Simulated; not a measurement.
# Rb2ZrO3: a trial structure relaxed, part 2 of 4

Aim: relax Rb2ZrO3 from this start, MAX phase (312) type (P6_3/mmc, No. 194), and see where it ends.

DFT PBE, scalar-relativistic, plane waves, PAW. The steps go on from the part before.

### 3 Coarse relaxation

Input file input.yaml:

```yaml
crystal:
  lattice:
    - [3.6012580914, 0.0, 0.0]
    - [-1.8006290457, 3.1187809928, 0.0]
    - [0.0, 0.0, 20.7629538171]
  atoms:
    - { symbol: Rb, position: [0.3333333333, 0.6666666667, 0.928] }
    - { symbol: Rb, position: [0.6666666667, 0.3333333333, 0.428] }
    - { symbol: Rb, position: [0.6666666667, 0.3333333333, 0.072] }
    - { symbol: Rb, position: [0.3333333333, 0.6666666667, 0.572] }
    - { symbol: Zr, position: [0.0, 0.0, 0.25] }
    - { symbol: Zr, position: [0.0, 0.0, 0.75] }
    - { symbol: O, position: [0.0, 0.0, 0.5] }
    - { symbol: O, position: [0.0, 0.0, 0.0] }
    - { symbol: O, position: [0.3333333333, 0.6666666667, 0.365] }
    - { symbol: O, position: [0.6666666667, 0.3333333333, 0.865] }
    - { symbol: O, position: [0.6666666667, 0.3333333333, 0.635] }
    - { symbol: O, position: [0.3333333333, 0.6666666667, 0.135] }
basis:
  ecutwfc: 420
kpoints:
  mp_grid: { grid: [6, 6, 1] }
hamiltonian:
  xc: pbe
scf:
  occupations: { method: gaussian, width: 0.1 }
  lower_state_search: "off"
output:
  forces: true
  stress: true
  eigenvalues: true
relax:
  adjacent_minimum: "off"
  f_tol: 0.04
  max_steps: 70
  cell: { stress_tol: 0.4 }
```

Run with:

```bash
$ dft run input.yaml --threads 1 --pin off --max-ram 2560MiB --backend cpu --events-out ev --progress --plain --runs-dir out
```

The log of the run:

```text
Warning: RAYON_NUM_THREADS=1 ignored (pool sized by the plan → 1); use --threads N
Engine: dft, aarch64-unknown-linux-gnu
Pseudopotentials: kind: paw
Pseudopotential: Rb, paw, valence charge 9, recommended cutoff 420 eV (normal), Rb.paw
Pseudopotential: Zr, paw, valence charge 12, recommended cutoff 420 eV (normal), Zr.paw
Pseudopotential: O, paw, valence charge 6, recommended cutoff 420 eV (normal), O.paw
Functional definition: PBE
  parameter kappa = 0.804
  parameter beta = 0.06672455060314922
  exchange = pbe_x(kappa = kappa, mu = beta*pi^2/3)
  correlation = pbe_c(beta = beta)
Crystal: 12 atoms, lattice volume = 233.200 Å³
Basis set: ecut = 420 eV, 4509 PW (Γ), exchange–correlation on 50×50×288 points (8 copies of the dense FFT grid, shifted against one another)
Bands: 60, of which v1, the nominal top of the filled ones, is band 48 counted from 1 (47 counted from 0)
Symmetry: 24 space group operations
Space group: P63/mmc (ITA 194), of the structure as read, at distance tolerance 6.2e-5 Å
k-points: 7 of 36
Non-local potential: Rb, projectors of the file, l = 0: 3, l = 1: 2, l = 2: 2
Non-local potential: Zr, projectors of the file, l = 0: 3, l = 1: 2, l = 2: 2, l = 3: 2
Non-local potential: O, projectors of the file, l = 0: 2, l = 1: 2, l = 2: 1
PAW form: soft (Blöchl's): semilocal exchange-correlation on the pseudo side does not see the compensation charge
PAW one-centre angular grid: Rb, 110 points (default); XC on 64 Gauss nodes
PAW one-centre angular grid: Zr, 590 points (default); XC on 64 Gauss nodes
PAW one-centre angular grid: O, 110 points (default); XC on 64 Gauss nodes
Initial density: superposition of atomic densities (neutral atoms: chi_scale 0, normalization atom), corrected by the library's trained network
Initial wavefunctions: pseudopotential atomic-orbital guess
Functional: x = pbe(κ = 0.804, μ = 0.2195149727645171), c = pbe(β = 0.06672455060314922)
SCF iter   1: F=—  HF=-24826.178450 eV  |F-HF|=—  |Δ(HF+E_count)|=         —  Δρ=1.22e-2  dr2=2.07e0  ethr=1.77e-3  ⟨swp⟩=8.0  Hψ=1755  notcnv=0
preconditioner: auto → Kerker (q_TF=auto, 2.353 Å⁻¹)  [metal: Δε(μ)=0.051 eV  Ē_g=7.275 eV  σ=0.100 eV  W_gap=0.28  n_scr=68 (ndim 8)  ℏωp=20.6 eV  f_vac=0.006  D(μ)=26.33/eV (n_scr^D=382)]
SCF iter   2: F=—  HF=-24826.131875 eV  |F-HF|=—  |Δ(HF+E_count)|=   4.66e-2  Δρ=4.76e-3  dr2=4.02e-1  ethr=1.77e-3  ⟨swp⟩=1.0  Hψ=483  notcnv=0
SCF iter   3: F=—  HF=-24826.123339 eV  |F-HF|=—  |Δ(HF+E_count)|=   8.54e-3  Δρ=2.74e-3  dr2=2.82e-2  ethr=4.19e-4  ⟨swp⟩=1.0  Hψ=392  notcnv=0
SCF iter   4: F=—  HF=-24826.122878 eV  |F-HF|=—  |Δ(HF+E_count)|=   4.61e-4  Δρ=1.62e-3  dr2=2.00e-2  ethr=2.94e-5  ⟨swp⟩=1.0  Hψ=392  notcnv=0
SCF iter   5: F=—  HF=-24826.122356 eV  |F-HF|=—  |Δ(HF+E_count)|=   5.22e-4  Δρ=6.58e-4  dr2=9.62e-3  ethr=2.08e-5  ⟨swp⟩=1.0  Hψ=392  notcnv=0
SCF iter   6: F=—  HF=-24826.122022 eV  |F-HF|=—  |Δ(HF+E_count)|=   3.33e-4  Δρ=2.37e-4  dr2=6.42e-4  ethr=1.00e-5  ⟨swp⟩=1.0  Hψ=392  notcnv=0
SCF iter   7: F=—  HF=-24826.121983 eV  |F-HF|=—  |Δ(HF+E_count)|=   3.97e-5  Δρ=6.01e-5  dr2=6.86e-5  ethr=6.69e-7  ⟨swp⟩=1.0  Hψ=392  notcnv=0
SCF iter   8: F=—  HF=-24826.122238 eV  |F-HF|=—  |Δ(HF+E_count)|=   2.55e-4  Δρ=1.65e-5  dr2=9.28e-7  ethr=7.14e-8  ⟨swp⟩=2.4  Hψ=577  notcnv=0  defer=2
SCF iter   9: F=—  HF=-24826.122238 eV  |F-HF|=—  |Δ(HF+E_count)|=   3.78e-7  Δρ=5.70e-6  dr2=1.66e-7  ethr=9.66e-10  ⟨swp⟩=2.0  Hψ=735  notcnv=0  defer=2
SCF iter  10: F=-24826.122238 eV  HF=-24826.122238 eV  |F-HF|=8.81e-9  |Δ(HF+E_count)|=   3.24e-8  Δρ=2.39e-6  dr2=1.44e-8  ethr=1.04e-10  ⟨swp⟩=9.0  Hψ=1566  notcnv=0
SCF 1 converged in 10 iterations: F = -24826.122238 eV  dr2 = 1.44e-8
relax step   1: F+E_penalty+E_count = -24826.12223803 eV  Δ(F+E_penalty+E_count) = +0.000e0 eV  max|allowed force component| = 4.544e0 eV/Å  Δτ_max = 0.0000 Å  P = +0.034 GPa  Ω = 233.200 Å³  (10 SCF iters, dr2 threshold 1.00e-7 eV, accepted)
[... from here on, the SCF cycles and remarks between the steps are left out ...]
relax step   2: F+E_penalty+E_count = -24830.02402712 eV  Δ(F+E_penalty+E_count) = -3.902e0 eV  max|allowed force component| = 4.832e0 eV/Å  Δτ_max = 0.1949 Å  P = -2.829 GPa  Ω = 231.503 Å³  energy of the carried Pulay correction = +3.284e-3 eV  (13 SCF iters, dr2 threshold 1.20e-6 eV, accepted)
relax step   3: F+E_penalty+E_count = -24834.08981052 eV  Δ(F+E_penalty+E_count) = -4.066e0 eV  max|allowed force component| = 4.971e0 eV/Å  Δτ_max = 0.1950 Å  P = -4.597 GPa  Ω = 227.581 Å³  energy of the carried Pulay correction = +1.096e-2 eV  (15 SCF iters, dr2 threshold 1.20e-6 eV, accepted)
relax step   4: F+E_penalty+E_count = -24838.03953713 eV  Δ(F+E_penalty+E_count) = -3.950e0 eV  max|allowed force component| = 4.697e0 eV/Å  Δτ_max = 0.1950 Å  P = -5.379 GPa  Ω = 222.400 Å³  energy of the carried Pulay correction = +2.131e-2 eV  (14 SCF iters, dr2 threshold 1.20e-6 eV, accepted)
relax step   5: F+E_penalty+E_count = -24841.51614525 eV  Δ(F+E_penalty+E_count) = -3.477e0 eV  max|allowed force component| = 3.914e0 eV/Å  Δτ_max = 0.1954 Å  P = -4.680 GPa  Ω = 215.830 Å³  energy of the carried Pulay correction = +3.478e-2 eV  (15 SCF iters, dr2 threshold 1.20e-6 eV, accepted)
relax step   6: F+E_penalty+E_count = -24844.24079257 eV  Δ(F+E_penalty+E_count) = -2.725e0 eV  max|allowed force component| = 2.520e0 eV/Å  Δτ_max = 0.1950 Å  P = -2.537 GPa  Ω = 209.651 Å³  energy of the carried Pulay correction = +4.782e-2 eV  (14 SCF iters, dr2 threshold 1.20e-6 eV, accepted)
relax step   7: F+E_penalty+E_count = -24846.29964389 eV  Δ(F+E_penalty+E_count) = -2.059e0 eV  max|allowed force component| = 1.631e0 eV/Å  Δτ_max = 0.1339 Å  P = -0.243 GPa  Ω = 204.111 Å³  energy of the carried Pulay correction = +5.982e-2 eV  (10 SCF iters, dr2 threshold 1.20e-6 eV, accepted)
relax step   8: F+E_penalty+E_count = -24847.09213310 eV  Δ(F+E_penalty+E_count) = -7.925e-1 eV  max|allowed force component| = 5.045e-1 eV/Å  Δτ_max = 0.1569 Å  P = +1.062 GPa  Ω = 206.858 Å³  energy of the carried Pulay correction = +5.383e-2 eV  (9 SCF iters, dr2 threshold 1.20e-6 eV, accepted)
relax step   9: F+E_penalty+E_count = -24847.16733228 eV  Δ(F+E_penalty+E_count) = -7.520e-2 eV  max|allowed force component| = 3.129e-1 eV/Å  Δτ_max = 0.0358 Å  P = -0.263 GPa  Ω = 210.020 Å³  energy of the carried Pulay correction = +4.703e-2 eV  (7 SCF iters, dr2 threshold 1.20e-6 eV, accepted)
relax step  10: F+E_penalty+E_count = -24847.18892084 eV  Δ(F+E_penalty+E_count) = -2.159e-2 eV  max|allowed force component| = 7.685e-3 eV/Å  Δτ_max = 0.0087 Å  P = +0.282 GPa  Ω = 209.683 Å³  energy of the carried Pulay correction = +4.775e-2 eV  (10 SCF iters, dr2 threshold 1.20e-6 eV, accepted)
relax step  11: F+E_penalty+E_count = -24847.19296562 eV  Δ(F+E_penalty+E_count) = -4.045e-3 eV  max|allowed force component| = 1.028e-2 eV/Å  Δτ_max = 0.0000 Å  P = +0.235 GPa  Ω = 209.683 Å³  stress off target by 7.23e-1 GPa  SCF on the basis re-selected at this cell (its energy is not comparable with the rows above)  (6 SCF iters)
relax step  12: F+E_penalty+E_count = -24847.19370188 eV  Δ(F+E_penalty+E_count) = -7.363e-4 eV  max|allowed force component| = 1.073e-2 eV/Å  Δτ_max = 0.0050 Å  P = +0.038 GPa  Ω = 210.603 Å³  energy of the carried Pulay correction = -2.148e-3 eV  (5 SCF iters, dr2 threshold 1.20e-6 eV, accepted)
relax step  13: F+E_penalty+E_count = -24847.19617170 eV  Δ(F+E_penalty+E_count) = -2.470e-3 eV  max|allowed force component| = 1.040e-2 eV/Å  Δτ_max = 0.0000 Å  P = +0.056 GPa  Ω = 210.603 Å³  stress off target by 6.25e-2 GPa  SCF on the basis re-selected at this cell (its energy is not comparable with the rows above)  (5 SCF iters)
basis re-selected at this cell: Δ(F+E_penalty+E_count) = -2.470e-3 eV, ΔP = +0.019 GPa vs the last step (what re-selecting the basis moved, of the pressure what is left beyond the Pulay correction that the steps carried, after the strain that the cell walked since its last selection, with what the two solves' SCF thresholds leave and, on support functions, any second-order correction that the steps lacked; it is no measure of the basis error at this ecutwfc). This SCF's stress stands 6.25e-2 GPa from its target on what of the cell is left free (relax.cell.stress_tol is 4.00e-1 GPa) and its largest allowed force component is 1.04e-2 eV/Å (relax.f_tol is 4.00e-2 eV/Å): within both
SCF converged after 5 iterations
Free energy (F): -24847.196172 eV
Harris-Foulkes:  -24847.196172 eV  (|F-HF|=3.31e-9)
Internal energy: -24847.117166 eV  (E = F + TS)
E sigma→0 (E₀):  -24847.156669 eV
Entropy (-TS):   -0.079006 eV (-6.584 meV/atom)
Fermi energy:    8.668160 eV
--- Per-component energies (eV) ---
  E_band       = -476.233243
  E_kinetic    = 2489.079558
  E_local      = -6270.174100  (includes V_loc(G=0)·N_el)
  E_nonlocal   = 1136.880994
  E_hartree    = 2093.639378
  E_xc         = -1294.937187
  E_vxc        = -1503.040740  (∫ρ·V_xc dr)
  E_paw        = -17323.485589  (= ΣΔE_a)
  E_vpaw       = -516.270597  (= ΣTr[D̂ρ^β])
  E_aug_tail   = 0.014401  (compensation charges beyond the density's cutoff)
  E_ewald      = -5678.134622
  E_smearing   = -0.079006  (= −TS)
  E_closure    = 0.000000  (closes the sum)
  Σ components = -24847.196172   (vs F -24847.196172, Δ=0.00e0)
--- Forces (eV/Å), atoms counted from 1 ---
  atom   1  Rb    -0.00000000    -0.00000000     0.01040277
  atom   2  Rb     0.00000000     0.00000000     0.01040277
  atom   3  Rb     0.00000000     0.00000000    -0.01040277
  atom   4  Rb    -0.00000000    -0.00000000    -0.01040277
  atom   5  Zr    -0.00000000    -0.00000000    -0.00000000
  atom   6  Zr     0.00000000     0.00000000     0.00000000
  atom   7  O      0.00000000    -0.00000000     0.00000000
  atom   8  O     -0.00000000     0.00000000    -0.00000000
  atom   9  O      0.00000000    -0.00000000    -0.01025578
  atom  10  O      0.00000000     0.00000000    -0.01025578
  atom  11  O      0.00000000     0.00000000     0.01025578
  atom  12  O      0.00000000    -0.00000000     0.01025578
  max |Σ_I F_I| component: 1.02e-16 eV/Å
--- Stress (GPa, compression-positive) ---
        0.052971       0.000000       0.000000
        0.000000       0.052971      -0.000000
        0.000000      -0.000000       0.062504
  P = ⅓ Tr σ = 0.0561 GPa (0.561 kbar)
--- Band table (eV; the first three rows and the last of 7) ---
  k-point 0: bands = ["-41.3845", "-41.3845", "-19.5810", "-19.5810", "-19.0771", "-19.0771", "-19.0771", "-19.0771", "-17.7888", "-17.7880", "-17.7355", "-17.7347", "-10.3643", "-10.3636", "-9.0107", "-9.0087", "-6.8134", "-6.8109", "-1.7115", "-1.6724", "-1.1803", "-1.1349", "-0.6511", "-0.6511", "-0.6510", "-0.6510", "-0.6504", "-0.6504", "-0.6503", "-0.6503", "2.8039", "2.8241", "3.9064", "3.9064", "3.9066", "3.9066", "4.9063", "4.9063", "4.9065", "4.9065", "6.1279", "6.1900", "7.8846", "7.9894", "8.7824", "8.7824", "8.7827", "8.7827", "10.0404", "10.1253", "10.8057", "10.8520", "11.8284", "11.8284", "11.8291", "11.8291", "11.9940", "11.9940", "11.9948", "11.9948"]
[... 3 lines left out ...]
--- Relaxed structure (11 steps of the walk, 11 accepted, 2 SCFs on fresh bases) ---
  F+E_penalty+E_count = -24847.19617170 eV   max|allowed force component| = 1.040e-2 eV/Å   (the final SCF, on the basis selected at the relaxed cell)
  cell:  # Å, volume = 210.6031 Å³
    - [3.305953176040695, 2.0564343373690138e-33, 9.76571557472043e-34]
    - [-1.6529765880203475, 2.8630394341730905, -5.975008652899435e-19]
    - [5.197288870140037e-33, -3.9777986657153915e-18, 22.250553179557993]
  atoms:
    - { symbol: Rb, position: [0.33333333333333326, 0.6666666666666665, 0.9190315214985967] }
    - { symbol: Rb, position: [0.6666666666666665, 0.33333333333333326, 0.4190315214985967] }
    - { symbol: Rb, position: [0.6666666666666665, 0.33333333333333326, 0.08096847850140325] }
    - { symbol: Rb, position: [0.33333333333333326, 0.6666666666666665, 0.5809684785014032] }
    - { symbol: Zr, position: [1.0472244072605595e-32, 2.5518571763130875e-32, 0.25] }
    - { symbol: Zr, position: [-1.2807434130175118e-32, -2.522968227147279e-32, 0.7499999999999999] }
    - { symbol: O, position: [4.81482486096809e-34, 1.925929944387236e-34, 0.5] }
    - { symbol: O, position: [-3.2958669878119113e-34, 2.0166100118036575e-34, -8.528957700298626e-20] }
    - { symbol: O, position: [0.33333333333333326, 0.6666666666666665, 0.3035587932285603] }
    - { symbol: O, position: [0.6666666666666665, 0.33333333333333326, 0.8035587932285598] }
    - { symbol: O, position: [0.6666666666666665, 0.33333333333333326, 0.6964412067714396] }
    - { symbol: O, position: [0.33333333333333326, 0.6666666666666665, 0.19644120677143967] }
```

Wall time 1.7 min (1 thread of Arm Neoverse V1, shared host); peak memory 0.5 GiB.

Step by step:

```
step  energy from step 1 (eV/cell)  largest force component (eV/Å)  pressure (GPa)  volume (Å³)
   1                        0.0000                          4.5442            0.03       233.20
   2                       -3.9018                          4.8315           -2.83       231.50
   3                       -7.9676                          4.9714           -4.60       227.58
   4                      -11.9173                          4.6966           -5.38       222.40
   5                      -15.3939                          3.9135           -4.68       215.83
   6                      -18.1186                          2.5201           -2.54       209.65
   7                      -20.1774                          1.6314           -0.24       204.11
   8                      -20.9699                          0.5045            1.06       206.86
   9                      -21.0451                          0.3129           -0.26       210.02
  10                      -21.0667                          0.0077            0.28       209.68
  11                      -21.0707                          0.0103            0.23       209.68
  12                      -21.0715                          0.0107            0.04       210.60
  13                      -21.0739                          0.0104            0.06       210.60
```

Step 1 is the start. Steps 11, 13 each repeat the geometry before them on a plane-wave basis chosen anew, so the energy can jump there without any move.

|  | before | after | change |
| --- | --- | --- | --- |
| a (Å) | 3.601 | 3.306 | -8.2 % |
| b (Å) | 3.601 | 3.306 | -8.2 % |
| c (Å) | 20.763 | 22.251 | +7.2 % |
| volume (Å³/atom) | 19.43 | 17.55 | -9.7 % |
| shortest distance (Å) | 2.456 | 2.250 | -8.4 % |
| space group (0.01 Å) | P6_3/mmc | P6_3/mmc | same |

Forces and stress were held to the start's 24 operations: a distortion of lower symmetry was not tested.

(Continued in part 3 of 4.)
